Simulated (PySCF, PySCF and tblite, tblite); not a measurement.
# C₈H₁₃F: conformers and averaged spectra, part 2 of 4

PySCF and tblite. Atoms count from 0. The steps go on from the part before.

### Step 5. Shieldings, conformer 2: PBE0/pcSseg-1

The job: settings as JSON, then the geometry in Å.

```
{"job": {"xc": "PBE0", "basis": "pcSseg-1", "kind": "nmr", "pop": false}, "charge": 0, "multiplicity": 1}
F     -1.410185     0.430481     1.815151
C     -1.831104    -0.245660     0.682930
C     -1.615349     0.617294    -0.556232
C     -0.152792     0.387969    -0.957604
C      0.816276     1.436756    -0.393943
C      2.060643     0.636090    -0.024628
C      1.462594    -0.622216     0.595778
C      0.269929    -0.958397    -0.310531
C     -0.958627    -1.474793     0.448904
H     -2.883686    -0.487121     0.867910
H     -2.292574     0.274411    -1.338742
H     -1.826463     1.665385    -0.349257
H     -0.058371     0.345468    -2.044451
H      1.020684     2.234415    -1.107089
H      0.395034     1.878858     0.509357
H      2.715989     1.171161     0.660799
H      2.628251     0.382891    -0.922207
H      2.175099    -1.443697     0.660899
H      1.107552    -0.390777     1.600427
H      0.577139    -1.678222    -1.071745
H     -0.690703    -1.953633     1.389566
H     -1.519747    -2.187278    -0.156140
```

Output:

```text
coarse grid: 17840 points
cycle   1  E = -411.8746383565  dE =  1.204e+00  |g| = 5.813e-01  |ddm| = 4.094e+00
cycle   2  E = -411.8374823760  dE =  3.716e-02  |g| = 7.643e-01  |ddm| = 1.082e+00
cycle   3  E = -411.9473477218  dE = -1.099e-01  |g| = 6.516e-02  |ddm| = 6.548e-01
cycle   4  E = -411.9479701659  dE = -6.224e-04  |g| = 3.072e-02  |ddm| = 6.747e-02
cycle   5  E = -411.9481595520  dE = -1.894e-04  |g| = 6.958e-03  |ddm| = 2.803e-02
cycle   6  E = -411.9481679846  dE = -8.433e-06  |g| = 2.163e-03  |ddm| = 9.020e-03
final grid: 171104 points
cycle   7  E = -412.0115375423  dE = -6.551e-05  |g| = 1.263e-02  |ddm| = 4.715e-02
cycle   8  E = -412.0115049960  dE =  3.255e-05  |g| = 1.775e-02  |ddm| = 2.778e-02
cycle   9  E = -412.0115764701  dE = -7.147e-05  |g| = 9.753e-04  |ddm| = 1.609e-02
cycle  10  E = -412.0115766271  dE = -1.570e-07  |g| = 3.723e-04  |ddm| = 9.760e-04
cycle  11  E = -412.0115766489  dE = -2.180e-08  |g| = 8.177e-05  |ddm| = 3.222e-04
cycle  12  E = -412.0115766501  dE = -1.194e-09  |g| = 2.709e-05  |ddm| = 1.071e-04
cycle  13  E = -412.0115766502  dE = -1.629e-10  |g| = 3.948e-06  |ddm| = 2.247e-05
converged SCF energy = -412.0115766502

GIAO shielding tensors (ppm)
atom      isotropic    diamagn.    paramagn.     s11        s22        s33       span
  0 F      372.750     475.837    -103.087    318.118    388.423    411.709     93.591
  1 C       85.061     240.002    -154.941     57.383     75.757    122.044     64.661
  2 C      143.236     247.523    -104.287    124.629    147.615    157.465     32.836
  3 C      140.539     247.492    -106.953    104.800    153.715    163.102     58.302
  4 C      147.078     246.519     -99.441    118.180    154.139    168.914     50.734
  5 C      154.843     248.703     -93.860    128.835    164.477    171.216     42.381
  6 C      147.070     246.514     -99.444    118.181    154.121    168.908     50.727
  7 C      140.523     247.487    -106.964    104.777    153.697    163.095     58.318
  8 C      143.240     247.522    -104.282    124.638    147.612    157.469     32.831
  9 H       26.455      28.699      -2.244     22.404     25.935     31.025      8.622
 10 H       29.962      30.368      -0.406     25.195     27.499     37.192     11.996
 11 H       29.714      29.747      -0.033     25.521     27.989     35.631     10.111
 12 H       29.208      32.556      -3.348     25.631     26.350     35.644     10.013
 13 H       29.645      30.059      -0.415     24.846     27.570     36.517     11.671
 14 H       30.181      30.733      -0.552     25.770     30.034     34.738      8.968
 15 H       29.986      29.217       0.769     25.230     26.744     37.985     12.755
 16 H       30.376      30.484      -0.108     25.876     27.637     37.616     11.741
 17 H       29.644      30.060      -0.416     24.847     27.568     36.516     11.669
 18 H       30.179      30.732      -0.553     25.769     30.033     34.736      8.967
 19 H       29.208      32.557      -3.349     25.630     26.351     35.643     10.012
 20 H       29.713      29.749      -0.035     25.521     27.988     35.632     10.110
 21 H       29.962      30.369      -0.407     25.195     27.498     37.192     11.997
```

Run time: 38 s. Hardware: 1 thread of Arm Neoverse V1, shared host; peak memory 1 GiB.

In short: HOMO -8.53 eV, LUMO 1.09 eV; dipole 1.72 D.

### Step 6. Shieldings, conformer 3: PBE0/pcSseg-1

The job: settings as JSON, then the geometry in Å.

```
{"job": {"xc": "PBE0", "basis": "pcSseg-1", "kind": "nmr", "pop": false}, "charge": 0, "multiplicity": 1}
F      1.260176     0.376643     1.925163
C      1.655550    -0.375298     0.831752
C      0.620196    -1.457625     0.526650
C     -0.287022    -0.917400    -0.596806
C     -1.716237    -0.634050    -0.132734
C     -1.606974     0.725604     0.548074
C     -0.665928     1.507225    -0.370017
C      0.286763     0.464985    -0.988817
C      1.705942     0.497277    -0.416033
H      2.633607    -0.782911     1.110996
H      1.131350    -2.365542     0.208038
H      0.052926    -1.687625     1.427653
H     -0.280457    -1.610411    -1.440136
H     -2.374930    -0.562703    -1.000586
H     -2.101792    -1.411515     0.525807
H     -1.159665     0.614814     1.534892
H     -2.573027     1.215419     0.663051
H     -1.239350     1.995751    -1.159243
H     -0.122815     2.276270     0.176348
H      0.321479     0.591624    -2.072386
H      2.041407     1.506076    -0.180369
H      2.408390     0.052777    -1.122145
```

Output:

```text
coarse grid: 17840 points
cycle   1  E = -411.8721457831  dE =  1.200e+00  |g| = 5.814e-01  |ddm| = 4.091e+00
cycle   2  E = -411.8340289653  dE =  3.812e-02  |g| = 7.671e-01  |ddm| = 1.073e+00
cycle   3  E = -411.9448776383  dE = -1.108e-01  |g| = 6.273e-02  |ddm| = 6.479e-01
cycle   4  E = -411.9454527030  dE = -5.751e-04  |g| = 2.914e-02  |ddm| = 6.528e-02
cycle   5  E = -411.9456208025  dE = -1.681e-04  |g| = 7.564e-03  |ddm| = 2.702e-02
cycle   6  E = -411.9456310113  dE = -1.021e-05  |g| = 2.114e-03  |ddm| = 9.230e-03
cycle   7  E = -411.9456319980  dE = -9.867e-07  |g| = 3.370e-04  |ddm| = 2.105e-03
final grid: 171104 points
cycle   8  E = -412.0099191223  dE = -7.316e-05  |g| = 1.054e-02  |ddm| = 4.726e-02
cycle   9  E = -412.0098978709  dE =  2.125e-05  |g| = 1.460e-02  |ddm| = 2.231e-02
cycle  10  E = -412.0099468135  dE = -4.894e-05  |g| = 1.026e-03  |ddm| = 1.302e-02
cycle  11  E = -412.0099469798  dE = -1.664e-07  |g| = 3.638e-04  |ddm| = 9.911e-04
cycle  12  E = -412.0099470004  dE = -2.052e-08  |g| = 8.140e-05  |ddm| = 3.009e-04
cycle  13  E = -412.0099470015  dE = -1.157e-09  |g| = 2.616e-05  |ddm| = 1.149e-04
cycle  14  E = -412.0099470017  dE = -1.477e-10  |g| = 4.604e-06  |ddm| = 2.425e-05
converged SCF energy = -412.0099470017

GIAO shielding tensors (ppm)
atom      isotropic    diamagn.    paramagn.     s11        s22        s33       span
  0 F      365.656     475.118    -109.462    303.266    388.717    404.984    101.717
  1 C       86.656     240.351    -153.694     56.132     81.628    122.209     66.076
  2 C      140.133     247.772    -107.639    107.400    149.145    163.852     56.452
  3 C      139.711     246.828    -107.118    111.902    144.200    163.030     51.128
  4 C      147.173     246.824     -99.652    123.450    152.381    165.687     42.237
  5 C      160.169     247.058     -86.889    132.663    172.331    175.513     42.850
  6 C      148.926     246.401     -97.476    115.769    159.440    171.567     55.798
  7 C      140.880     246.680    -105.800    112.448    144.155    166.036     53.588
  8 C      139.209     247.955    -108.745    114.851    147.737    155.039     40.188
  9 H       26.562      28.722      -2.160     22.549     26.000     31.136      8.587
 10 H       29.416      30.272      -0.856     24.254     27.772     36.224     11.970
 11 H       30.121      30.068       0.053     26.214     28.907     35.242      9.027
 12 H       29.149      32.219      -3.070     24.790     26.741     35.914     11.124
 13 H       30.039      30.652      -0.612     25.346     27.233     37.538     12.192
 14 H       30.089      30.192      -0.103     25.490     27.377     37.399     11.909
 15 H       29.689      30.234      -0.545     25.778     28.614     34.675      8.896
 16 H       30.202      29.231       0.971     25.143     26.944     38.519     13.376
 17 H       29.795      30.476      -0.681     24.321     27.819     37.245     12.924
 18 H       30.155      30.383      -0.228     25.938     28.547     35.980     10.041
 19 H       29.194      32.275      -3.081     24.731     26.839     36.012     11.282
 20 H       29.673      29.852      -0.179     25.598     27.376     36.045     10.447
 21 H       29.825      30.477      -0.653     25.225     27.413     36.836     11.611
```

It took 39 s on 1 thread of Arm Neoverse V1, shared host; peak memory 1 GiB.

Key values: HOMO -8.60 eV, LUMO 1.01 eV; dipole 1.76 D.

### Step 7. Shieldings, conformer 4: PBE0/pcSseg-1

The job: settings as JSON, then the geometry in Å.

```
{"job": {"xc": "PBE0", "basis": "pcSseg-1", "kind": "nmr", "pop": false}, "charge": 0, "multiplicity": 1}
F      3.241168     0.211101    -0.830779
C      2.204951    -0.066871     0.035655
C      1.313982     1.152872     0.256928
C     -0.006146     0.560262     0.755827
C     -1.279333     1.222922     0.217696
C     -2.241097     0.056336     0.002114
C     -1.335941    -1.030869    -0.573279
C     -0.043038    -0.906995     0.240917
C      1.257100    -1.116556    -0.539159
H      2.672739    -0.405594     0.967817
H      1.751167     1.866514     0.952959
H      1.177889     1.650712    -0.704619
H     -0.022282     0.569501     1.848041
H     -1.677408     1.973207     0.899026
H     -1.075147     1.705931    -0.739024
H     -3.066069     0.310108    -0.661946
H     -2.654895    -0.268868     0.958071
H     -1.777491    -2.023750    -0.503453
H     -1.138607    -0.819400    -1.625273
H     -0.076950    -1.595436     1.088343
H      1.113947    -0.898576    -1.598837
H      1.651051    -2.127167    -0.447877
```

Output:

```text
coarse grid: 17840 points
cycle   1  E = -411.8752082502  dE =  1.202e+00  |g| = 5.714e-01  |ddm| = 4.115e+00
cycle   2  E = -411.8482838772  dE =  2.692e-02  |g| = 7.232e-01  |ddm| = 1.068e+00
cycle   3  E = -411.9448834267  dE = -9.660e-02  |g| = 6.076e-02  |ddm| = 6.094e-01
cycle   4  E = -411.9454360584  dE = -5.526e-04  |g| = 3.014e-02  |ddm| = 6.667e-02
cycle   5  E = -411.9456242417  dE = -1.882e-04  |g| = 7.093e-03  |ddm| = 2.929e-02
cycle   6  E = -411.9456335903  dE = -9.349e-06  |g| = 2.254e-03  |ddm| = 1.026e-02
final grid: 171104 points
cycle   7  E = -412.0085016306  dE = -5.872e-05  |g| = 1.186e-02  |ddm| = 4.400e-02
cycle   8  E = -412.0084725562  dE =  2.907e-05  |g| = 1.668e-02  |ddm| = 2.748e-02
cycle   9  E = -412.0085362709  dE = -6.371e-05  |g| = 1.196e-03  |ddm| = 1.607e-02
cycle  10  E = -412.0085365116  dE = -2.408e-07  |g| = 3.191e-04  |ddm| = 1.311e-03
cycle  11  E = -412.0085365266  dE = -1.494e-08  |g| = 7.339e-05  |ddm| = 2.671e-04
cycle  12  E = -412.0085365276  dE = -9.875e-10  |g| = 2.889e-05  |ddm| = 9.102e-05
converged SCF energy = -412.0085365276

GIAO shielding tensors (ppm)
atom      isotropic    diamagn.    paramagn.     s11        s22        s33       span
  0 F      379.683     468.498     -88.815    363.649    380.179    395.221     31.571
  1 C       86.499     246.943    -160.444     37.305     79.436    142.757    105.453
  2 C      142.129     246.695    -104.566    112.742    147.266    166.377     53.635
  3 C      144.367     249.261    -104.894    105.989    159.998    167.115     61.125
  4 C      146.553     246.113     -99.560    122.298    149.339    168.022     45.724
  5 C      152.498     248.763     -96.266    122.202    164.161    171.130     48.929
  6 C      146.553     246.113     -99.559    122.299    149.333    168.029     45.730
  7 C      144.364     249.257    -104.893    105.968    160.010    167.114     61.147
  8 C      142.136     246.693    -104.557    112.745    147.274    166.389     53.644
  9 H       26.496      30.439      -3.943     23.464     26.768     29.257      5.794
 10 H       29.285      29.620      -0.334     25.248     27.606     35.002      9.754
 11 H       30.299      30.464      -0.165     26.693     29.729     34.474      7.781
 12 H       29.542      33.098      -3.555     26.148     26.985     35.493      9.345
 13 H       29.554      29.851      -0.297     24.934     27.508     36.219     11.285
 14 H       30.522      30.751      -0.229     26.119     29.636     35.812      9.694
 15 H       29.795      29.102       0.693     24.831     26.786     37.769     12.938
 16 H       30.175      30.530      -0.356     25.646     27.600     37.278     11.632
 17 H       29.553      29.852      -0.299     24.935     27.507     36.218     11.283
 18 H       30.522      30.752      -0.230     26.120     29.633     35.812      9.692
 19 H       29.542      33.099      -3.557     26.149     26.986     35.492      9.344
 20 H       30.298      30.464      -0.166     26.691     29.729     34.475      7.784
 21 H       29.285      29.620      -0.335     25.247     27.606     35.002      9.755
```

Wall time 36 s (1 thread of Arm Neoverse V1, shared host); peak memory 0.99 GiB.

In short: HOMO -8.56 eV, LUMO 1.01 eV; dipole 2.08 D.

(Continued in part 3 of 4.)
